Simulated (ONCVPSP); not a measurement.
# How the scale of all qcut shapes an ONCV potential for Lu, part 3 of 4

Aim: generate and test one potential in full, then change the scale of all qcut and see what happens to hardness, ghosts and transferability.

ONCVPSP 4.0.1; first potential PBEsol, fully relativistic. The steps go on from the part before.

### Step 6. Changed: scale of all qcut = 0.65

Input file Lu.dat:

```
# ATOM AND REFERENCE CONFIGURATION
# atsym  z   nc   nv     iexc    psfile
  Lu 71.00    9    5  -116133      upf
#
#   n    l    f
    1    0    2.00
    2    0    2.00
    2    1    6.00
    3    0    2.00
    3    1    6.00
    3    2   10.00
    4    0    2.00
    4    1    6.00
    4    2   10.00
    4    3   14.00
    5    0    2.00
    5    1    6.00
    5    2    1.00
    6    0    2.00
#
# PSEUDOPOTENTIAL AND OPTIMIZATION
# lmax
    3
#
#   l,   rc,      ep,       ncon, nbas, qcut
    0    2.20    0.00    3    7    4.60
    1    1.55    0.00    3    6    3.40
    2    3.05    0.00    3    8    3.90
    3    0.70    0.00    4    9   15.70
#
# LOCAL POTENTIAL
# lloc, lpopt,  rc(5),   dvloc0
    3    5    0.70    0.00
#
# VANDERBILT-KLEINMAN-BYLANDER PROJECTORs
# l, nproj, debl
    0    2    2.80
    1    2    1.90
    2    2    1.20
    3    0    3.30
#
# MODEL CORE CHARGE
# icmod, fcfact, rcfact
    3    1.75    1.50
#
# LOG DERIVATIVE ANALYSIS
# epsh1, epsh2, depsh
   -4.00    5.00    0.02
#
# OUTPUT GRID
# rlmax, drl
    6.00    0.01
#
# TEST CONFIGURATIONS
# ncnf
    4
# nvcnf
#   n    l    f
    5
    4    3   14.00
    5    0    2.00
    5    1    6.00
    5    2    1.00
    6    0    1.00
#
    5
    4    3   14.00
    5    0    2.00
    5    1    6.00
    5    2    1.00
    6    0    0.00
#
    5
    4    3   14.00
    5    0    2.00
    5    1    6.00
    5    2    0.00
    6    0    0.00
#
    6
    4    3   14.00
    5    0    2.00
    5    1    6.00
    5    2    1.00
    6    0    0.00
    6    1    1.00
#
```

The run is started by

```bash
$ oncvpspr.x < Lu.dat > Lu.out
```

The output, Lu.out (without the consistency checks and plot data):

```text
ONCVPSP  (Optimized Norm-Conservinng Vanderbilt PSeudopotential)
relativistic version 4.0.1

[... all-electron levels as in step 2 ...]

Begin loop to  construct optimized pseudo wave functions
and semi-local pseudopoentials for all angular momenta

Calculating optimized projector #   1

 for l=   0

    Fraction of norm inside rc  0.983395
    Optimizing pswf for qcut=   4.61 a_B^-1,  ecut=  10.61 Ha
    Residual kinetic energy error=  4.41D-06 Ha

    Energy error per electron        Cutoff
         Ha          eV             Ha
         0.01000     0.27211        4.15
         0.00100     0.02721        5.44
         0.00010     0.00272        6.65
         0.00001     0.00027        7.87

Calculating optimized projector #   2

 for l=   0

    Fraction of norm inside rc  0.103147
    Optimizing pswf for qcut=   4.61 a_B^-1,  ecut=  10.61 Ha
    Residual kinetic energy error=  3.30D-05 Ha

    Energy error per electron        Cutoff
         Ha          eV             Ha
         0.01000     0.27211        3.18
         0.00100     0.02721        4.48
         0.00010     0.00272        8.84
         0.00001     0.00027       23.24

   Wellstate for l =  1  n =  6 kap= -2
     eigenvalue =   0.8078
     asymptotic potential =   1.3078
     half-point radius =  2.7537

Calculating optimized projector #   1

 for l=   1

    Fraction of norm inside rc  0.647171
    Optimizing pswf for qcut=   3.39 a_B^-1,  ecut=   5.76 Ha
    Residual kinetic energy error=  2.13D-02 Ha

    Energy error per electron        Cutoff
         Ha          eV             Ha
         0.01000     0.27211        6.62
         0.00100     0.02721       15.77
         0.00010     0.00272       47.44
         0.00001     0.00027       96.51

Calculating optimized projector #   2

 for l=   1

    Fraction of norm inside rc  0.133177
    Optimizing pswf for qcut=   3.39 a_B^-1,  ecut=   5.76 Ha
    Residual kinetic energy error=  2.76D-02 Ha

    Energy error per electron        Cutoff
         Ha          eV             Ha
         0.01000     0.27211        6.85
         0.00100     0.02721       15.92
         0.00010     0.00272       46.51
         0.00001     0.00027       58.80

   Wellstate for l =  1  n =  6 kap=  1
     eigenvalue =   0.5541

Calculating optimized projector #   1

 for l=   1

    Fraction of norm inside rc  0.733809
    Optimizing pswf for qcut=   3.39 a_B^-1,  ecut=   5.76 Ha
    Residual kinetic energy error=  5.94D-02 Ha

    Energy error per electron        Cutoff
         Ha          eV             Ha
         0.01000     0.27211        7.88
         0.00100     0.02721       20.04
         0.00010     0.00272       37.41
         0.00001     0.00027       46.67

Calculating optimized projector #   2

 for l=   1

    Fraction of norm inside rc  0.126535
    Optimizing pswf for qcut=   3.39 a_B^-1,  ecut=   5.76 Ha
    Residual kinetic energy error=  6.14D-02 Ha

    Energy error per electron        Cutoff
         Ha          eV             Ha
         0.01000     0.27211        7.65
         0.00100     0.02721       19.31
         0.00010     0.00272       57.82
         0.00001     0.00027       81.10

   Wellstate for l =  2  n =  7 kap= -3
     eigenvalue =   1.1394
     asymptotic potential =   1.6394
     half-point radius =  5.5975

Calculating optimized projector #   1

 for l=   2

    Fraction of norm inside rc  0.613650
    Optimizing pswf for qcut=   3.90 a_B^-1,  ecut=   7.62 Ha
    Residual kinetic energy error=  5.54D-05 Ha

    Energy error per electron        Cutoff
         Ha          eV             Ha
         0.01000     0.27211        4.76
         0.00100     0.02721        6.24
         0.00010     0.00272        7.48
         0.00001     0.00027       25.28

Calculating optimized projector #   2

 for l=   2

    Fraction of norm inside rc  0.246198
    Optimizing pswf for qcut=   3.90 a_B^-1,  ecut=   7.62 Ha
    Residual kinetic energy error=  1.10D-03 Ha

    Energy error per electron        Cutoff
         Ha          eV             Ha
         0.01000     0.27211        6.21
         0.00100     0.02721        7.73
         0.00010     0.00272       23.70
         0.00001     0.00027       42.28

   Wellstate for l =  2  n =  7 kap=  2
     eigenvalue =   1.1277

Calculating optimized projector #   1

 for l=   2

    Fraction of norm inside rc  0.657157
    Optimizing pswf for qcut=   3.90 a_B^-1,  ecut=   7.62 Ha
    Residual kinetic energy error=  7.03D-05 Ha

    Energy error per electron        Cutoff
         Ha          eV             Ha
         0.01000     0.27211        4.89
         0.00100     0.02721        6.35
         0.00010     0.00272        7.62
         0.00001     0.00027       26.60

Calculating optimized projector #   2

 for l=   2

    Fraction of norm inside rc  0.252032
    Optimizing pswf for qcut=   3.90 a_B^-1,  ecut=   7.62 Ha
    Residual kinetic energy error=  1.29D-03 Ha

    Energy error per electron        Cutoff
         Ha          eV             Ha
         0.01000     0.27211        6.29
         0.00100     0.02721        7.84
         0.00010     0.00272       26.99
         0.00001     0.00027       43.93

Calculating optimized projector #   1

 for l=   3

    Fraction of norm inside rc  0.581441
    Optimizing pswf for qcut=  15.70 a_B^-1,  ecut= 123.20 Ha
    Residual kinetic energy error=  1.37D-01 Ha

    Energy error per electron        Cutoff
         Ha          eV             Ha
         0.01000     0.27211      623.76
         0.00100     0.02721      730.56
         0.00010     0.00272     1046.25

Calculating optimized projector #   1

 for l=   3

    Fraction of norm inside rc  0.595253
    Optimizing pswf for qcut=  15.70 a_B^-1,  ecut= 123.20 Ha
    Residual kinetic energy error=  1.45D-01 Ha

    Energy error per electron        Cutoff
         Ha          eV             Ha
         0.01000     0.27211      628.58
         0.00100     0.02721      732.81
         0.00010     0.00272     1053.44

Construct Vanderbilt / Kleinmman-Bylander projectors

B matrix Hermiticity error, ll=  0  kap= -1
   1   2    2.0907D-04

  Orthonormal projector coefficients  5.0966E+01  1.6152E+00

B matrix Hermiticity error, ll=  1  kap= -2
   1   2    2.9628D-04

  Orthonormal projector coefficients  3.0179E+01  1.9488E+00

B matrix Hermiticity error, ll=  1  kap=  1
   1   2    3.5418D-04

  Orthonormal projector coefficients  3.2718E+01  1.6766E+00

B matrix Hermiticity error, ll=  2  kap= -3
   1   2   -5.7641D-05

  Orthonormal projector coefficients  1.2210E+01 -7.3437E-01

B matrix Hermiticity error, ll=  2  kap=  2
   1   2   -6.1401D-05

  Orthonormal projector coefficients  1.3292E+01 -7.4819E-01

 Orthonormal scalar projector coefficients, l =  1
  3.0988E+01  1.8053E+00  8.2432E-02  7.4429E-03

 Orthonormal spin-orbit projector coefficients, l =  1
 -2.6482E+00  7.5571E-01  5.1514E-01 -1.3317E-01

 Orthonormal scalar projector coefficients, l =  2
  1.2640E+01 -7.3842E-01  6.4759E-04 -1.0653E-05

 Orthonormal spin-orbit projector coefficients, l =  2
 -4.7243E-01  3.1389E-02  1.3849E-02 -1.3936E-04

 Orthonormal scalar projector coefficients, l =  3

 Orthonormal spin-orbit projector coefficients, l =  3

Model core correction analysis
  based on d2Exc/dn_idn_j

d2excae - all-electron derivatives

   -1.842832D-02   -9.506383D-03   -6.959476D-03   -1.863444D-03
   -8.257967D-04
   -9.506322D-03   -1.999887D-02   -1.730480D-02   -5.191857D-03
   -1.198644D-03
   -6.959433D-03   -1.730481D-02   -1.744644D-02   -7.815666D-03
   -2.361191D-03
   -1.863418D-03   -5.191847D-03   -7.815596D-03   -1.439823D-02
   -1.557877D-02
   -8.257540D-04   -1.198595D-03   -2.360979D-03   -1.557500D-02
   -2.321870D-02

d2excps - pseudofunction derivatives with no core correction

   -4.059547D-02   -2.185125D-02   -1.149451D-02   -2.000040D-03
   -1.688510D-03
   -2.185133D-02   -2.407416D-02   -2.064040D-02   -5.455761D-03
   -1.516452D-03
   -1.149441D-02   -2.064017D-02   -2.400041D-02   -1.021916D-02
   -2.789020D-03
   -1.999948D-03   -5.455585D-03   -1.021888D-02   -1.952740D-02
   -1.856688D-02
   -1.688450D-03   -1.516146D-03   -2.788622D-03   -1.856126D-02
   -2.647672D-02

rms 2nd derivative error    6.285470E-03

rmatch, rhocmatch    0.7145   35.7136

Teter function model core charge with specified parameters

d2excps - pseudofunction derivatives with core correction

   -3.387329D-02   -1.816601D-02   -1.016354D-02   -1.937358D-03
   -1.421196D-03
   -1.816601D-02   -2.109974D-02   -1.922801D-02   -5.382519D-03
   -1.324372D-03
   -1.016341D-02   -1.922777D-02   -2.312815D-02   -1.018384D-02
   -2.712102D-03
   -1.937264D-03   -5.382340D-03   -1.018355D-02   -1.953512D-02
   -1.856214D-02
   -1.421126D-03   -1.324245D-03   -2.711703D-03   -1.855653D-02
   -2.646308D-02

rms 2nd derivative error    4.547250E-03

Pseudoatom total energy -274.466283

Diagnostic tests using Vanderbilt-Kleinman-Bylander pseudopotentials
  relativistic with J = L +/- 1/2 projectors

   l  kap   rcore       rmatch      e in        delta e    norm test   slope test

   0  -1   2.2000922   2.2668917  -2.2398360   0.0000074   1.0002649   1.0002508
   0  -1   2.2000922   2.2668917  -0.1718730   0.0000078   1.0000533   0.9999682

   1  -2   1.5550988   1.6023150  -1.0922229   0.0000584   1.0001262   1.0002473
   1   1   1.5550988   1.6023150  -1.3459328   0.0000123   1.0001478   1.0001646
   1  -2   1.5550988   1.6023150   0.8077771   0.0000083   1.0004079   1.0004079
   1   1   1.5550988   1.6023150   0.7178453   0.0000272   1.0003823   1.0003823

   2  -3   3.0572420   3.1500665  -0.0605615  -0.0000230   0.9999733   0.9996808
   2   2   3.0572420   3.1500665  -0.0723416  -0.0000369   0.9999509   0.9995550
   2  -3   3.0572420   3.1500665   1.1394385  -0.0001221   1.0001248   1.0001248
   2   2   3.0572420   3.1500665   1.1288488  -0.0001352   1.0001233   1.0001233

   3  -4   0.7018213   0.7231301  -0.3288354  -0.0234166   1.0001863   0.9835308
   3   3   0.7018213   0.7231301  -0.3848133   0.0325614   0.9996482   1.0214128

Diagnostic tests using Vanderbilt-Kleinman-Bylander pseudopotentials
  relativistic with scalar and spin-orbit non-local projectors

   l  kap   rcore       rmatch      e in        delta e    norm test   slope test

   0  -1   2.2000922   2.2668917  -2.2398360   0.0000074   1.0002649   1.0002508
   0  -1   2.2000922   2.2668917  -0.1718730   0.0000078   1.0000533   0.9999682

   1  -2   1.5550988   1.6023150  -1.0922229  -0.0000317   1.0001792   1.0001850
   1   1   1.5550988   1.6023150  -1.3459328  -0.0001425   1.0002406   1.0001279
   1  -2   1.5550988   1.6023150   0.8077771  -0.0006312   1.0005940   1.0005940
   1   1   1.5550988   1.6023150   0.7178453  -0.0008968   1.0005883   1.0005883

   2  -3   3.0572420   3.1500665  -0.0605615  -0.0001765   1.0001635   0.9978526
   2   2   3.0572420   3.1500665  -0.0723416  -0.0002253   1.0002174   0.9978590
   2  -3   3.0572420   3.1500665   1.1394385  -0.0004585   0.9999504   0.9999504
   2   2   3.0572420   3.1500665   1.1288488  -0.0004603   0.9999617   0.9999617

   3  -4   0.7018213   0.7231301  -0.3288354  -0.0234166   1.0001863   0.9835308
   3   3   0.7018213   0.7231301  -0.3848133   0.0325614   0.9996482   1.0214128

Ghost test for J = L + 1/2

 Testing for bound ghosts
   n   l    E NL Schr. Eq   E Basis Diag.   E Cutoff

       0                      -85.908710     39.54  WARNING - GHOST(-)
       0                       -4.760077     39.54  WARNING - GHOST(-)
   1   0       -2.239829       -2.118081     39.54
   2   0       -0.171865       -0.142565     39.54

       1                      -19.845562     64.00  WARNING - GHOST(-)
   2   1       -1.092164       -1.076594     64.00

       2                       -9.197480     36.83  WARNING - GHOST(-)
   3   2       -0.060584       -0.058552     36.83

 Testing for highly-localized positive-energy ghosts
       l    <radius>/rc     E Basis Diag.   E Cutoff

       1        0.866367        6.892554     64.00  WARNING - GHOST(+)

Ghost test for J = L - 1/2

 Testing for bound ghosts
   n   l    E NL Schr. Eq   E Basis Diag.   E Cutoff

       0                      -85.908710     39.54  WARNING - GHOST(-)
       0                       -4.760077     39.54  WARNING - GHOST(-)
   1   0       -2.239829       -2.118081     39.54
   2   0       -0.171865       -0.142565     39.54

       1                      -18.128873     64.00  WARNING - GHOST(-)
   2   1       -1.345920       -1.324946     64.00

       2                       -8.637980     36.83  WARNING - GHOST(-)
   3   2       -0.072378       -0.070678     36.83

 Testing for highly-localized positive-energy ghosts
       l    <radius>/rc     E Basis Diag.   E Cutoff

       1        0.910540        7.868325     64.00  WARNING - GHOST(+)

Test configuration 0

   n   l kap    f        eae           eps        diff
   1   0  -1  2.0000-2320.36721717
   2   0  -1  2.0000 -394.74343263
   2   1  -2  4.0000 -335.72145584
   2   1   1  2.0000 -376.76890603
   3   0  -1  2.0000  -89.44473040
   3   1  -2  4.0000  -72.74334236
   3   1   1  2.0000  -81.49739713
   3   2  -3  6.0000  -57.34414184
   3   2   2  4.0000  -59.25581665
   4   0  -1  2.0000  -17.79439041
   4   1  -2  4.0000  -12.56562111
   4   1   1  2.0000  -14.56050967
   4   2  -3  6.0000   -6.88635854
   4   2   2  4.0000   -7.25051371
   4   3  -4  8.0000   -0.32883535   -0.35225194   -2.34E-02
   4   3   3  6.0000   -0.38481334   -0.35225194    3.26E-02
   5   0  -1  2.0000   -2.23983600   -2.23982857    7.43E-06
   5   1  -2  4.0000   -1.09222290   -1.09216446    5.84E-05
   5   1   1  2.0000   -1.34593277   -1.34592049    1.23E-05
   5   2  -3  0.6000   -0.06056149   -0.06058444   -2.30E-05
   5   2   2  0.4000   -0.07234162   -0.07237849   -3.69E-05
   6   0  -1  2.0000   -0.17187298   -0.17186518    7.80E-06

    Total energies and differences
      AE_ref= -1.45766131E+04  AE_tst= -1.45766131E+04  dif=  0.00E+00
      PS_ref= -2.74466283E+02  PS_tst= -2.74466283E+02  dif= -2.84E-13
      PSP excitation error=  2.84E-13

Test configuration 1

   n   l kap    f        eae           eps        diff
   1   0  -1  2.0000-2320.61632171
   2   0  -1  2.0000 -394.99099990
   2   1  -2  4.0000 -335.96907399
   2   1   1  2.0000 -377.01663808
   3   0  -1  2.0000  -89.69185173
   3   1  -2  4.0000  -72.99046447
   3   1   1  2.0000  -81.74454802
   3   2  -3  6.0000  -57.59124842
   3   2   2  4.0000  -59.50293151
   4   0  -1  2.0000  -18.04162572
   4   1  -2  4.0000  -12.81289489
   4   1   1  2.0000  -14.80775060
   4   2  -3  6.0000   -7.13360990
   4   2   2  4.0000   -7.49776032
   4   3  -4  8.0000   -0.57601168   -0.60231028   -2.63E-02
   4   3   3  6.0000   -0.63200856   -0.60231029    2.97E-02
   5   0  -1  2.0000   -2.48741356   -2.48894868   -1.54E-03
   5   1  -2  4.0000   -1.33970752   -1.34036536   -6.58E-04
   5   1   1  2.0000   -1.59357181   -1.59441290   -8.41E-04
   5   2  -3  0.6000   -0.28471288   -0.28493192   -2.19E-04
   5   2   2  0.4000   -0.29932683   -0.29958681   -2.60E-04
   6   0  -1  1.0000   -0.37581354   -0.37587268   -5.91E-05

    Total energies and differences
      AE_ref= -1.45766131E+04  AE_tst= -1.45763414E+04  dif=  2.72E-01
      PS_ref= -2.74466283E+02  PS_tst= -2.74194633E+02  dif=  2.72E-01
      PSP excitation error=  3.64E-05

Test configuration 2

psatom_r: WARNING lschvkbb convergence error n,l,kap,iter=   3   2  -3

ea(ii),et,emin,emax -6.567911E-02 -7.224702E-02 -7.224702E-02 -7.224702E-02

psatom_r: WARNING lschvkbb convergence error n,l,kap,iter=   4   3  -4

ea(ii),et,emin,emax -3.663403E-01 -3.297063E-01 -3.297063E-01 -3.297063E-01

psatom_r: WARNING lschvkbb convergence error n,l,kap,iter=   1   0  -1

ea(ii),et,emin,emax -2.253832E+00 -2.028449E+00 -2.028449E+00 -2.028449E+00

psatom_r: WARNING lschvkbb convergence error n,l,kap,iter=   2   1  -2

ea(ii),et,emin,emax -1.106008E+00 -9.954069E-01 -9.954069E-01 -9.954069E-01

psatom_r: WARNING lschvkbb convergence error n,l,kap,iter=   3   2  -3

ea(ii),et,emin,emax -6.567911E-02 -5.911120E-02 -5.911120E-02 -5.911120E-02

psatom_r: WARNING lschvkbb convergence error n,l,kap,iter=   2   0  -1

ea(ii),et,emin,emax -1.826715E-01 -1.644044E-01 -1.644044E-01 -1.644044E-01
run_config_r: WARNING for fully non-local PS atom,
 WARNING no output for configuration 3

Test configuration 3

psatom_r: WARNING lschvkbb convergence error n,l,kap,iter=   3   2  -3

ea(ii),et,emin,emax -6.058444E-02 -6.664289E-02 -6.664289E-02 -6.664289E-02

psatom_r: WARNING lschvkbb convergence error n,l,kap,iter=   4   3  -4

ea(ii),et,emin,emax -3.630285E-01 -3.267256E-01 -3.267256E-01 -3.267256E-01

psatom_r: WARNING lschvkbb convergence error n,l,kap,iter=   1   0  -1

ea(ii),et,emin,emax -2.250332E+00 -2.025299E+00 -2.025299E+00 -2.025299E+00

psatom_r: WARNING lschvkbb convergence error n,l,kap,iter=   2   1  -2

ea(ii),et,emin,emax -1.102297E+00 -9.920672E-01 -9.920672E-01 -9.920672E-01

psatom_r: WARNING lschvkbb convergence error n,l,kap,iter=   3   2  -3

ea(ii),et,emin,emax -6.058444E-02 -5.452600E-02 -5.452600E-02 -5.452600E-02

psatom_r: WARNING lschvkbb convergence error n,l,kap,iter=   2   0  -1

ea(ii),et,emin,emax -1.790197E-01 -1.611177E-01 -1.611177E-01 -1.611177E-01
run_config_r: WARNING for fully non-local PS atom,
 WARNING no output for configuration 4

Test configuration 4

psatom_r: WARNING lschvkbb convergence error n,l,kap,iter=   3   2  -3

ea(ii),et,emin,emax -6.567911E-02 -7.224702E-02 -7.224702E-02 -7.224702E-02

psatom_r: WARNING lschvkbb convergence error n,l,kap,iter=   4   3  -4

ea(ii),et,emin,emax -3.663403E-01 -3.297063E-01 -3.297063E-01 -3.297063E-01

psatom_r: WARNING lschvkbb convergence error n,l,kap,iter=   1   0  -1

ea(ii),et,emin,emax -2.253832E+00 -2.028449E+00 -2.028449E+00 -2.028449E+00

psatom_r: WARNING lschvkbb convergence error n,l,kap,iter=   2   1  -2

ea(ii),et,emin,emax -1.106008E+00 -9.954069E-01 -9.954069E-01 -9.954069E-01

psatom_r: WARNING lschvkbb convergence error n,l,kap,iter=   3   2  -3

ea(ii),et,emin,emax -6.567911E-02 -5.911120E-02 -5.911120E-02 -5.911120E-02

psatom_r: WARNING lschvkbb convergence error n,l,kap,iter=   2   0  -1

ea(ii),et,emin,emax -1.826715E-01 -1.644044E-01 -1.644044E-01 -1.644044E-01
run_config_r: WARNING for fully non-local PS atom,
 WARNING no output for configuration 5
```

Wall time 9.1 s (1 thread, shared host).

3 tests gave no usable energy difference (4f14 5s2 5p6 5d1 6s0; 4f14 5s2 5p6 5d0 6s0; 4f14 5s2 5p6 5d1 6s0 6p1).

The tests as a table, with energies relative to 4f14 5s2 5p6 5d1 6s2.

| valence configuration | charge | ΔE all-electron (eV) | error AE − PS (meV) |
| --- | --- | --- | --- |
| 4f14 5s2 5p6 5d1 6s1 | +1 | 7.393 | +1.0 |

With this change the loose cutoff goes from 248 Ha to 733 Ha, the largest error in the tests that it solved is +1.0 meV (4f14 5s2 5p6 5d1 6s1) and a bound ghost remains (s, p3/2, d5/2, p1/2, d3/2).

[end of part 3 of 4]
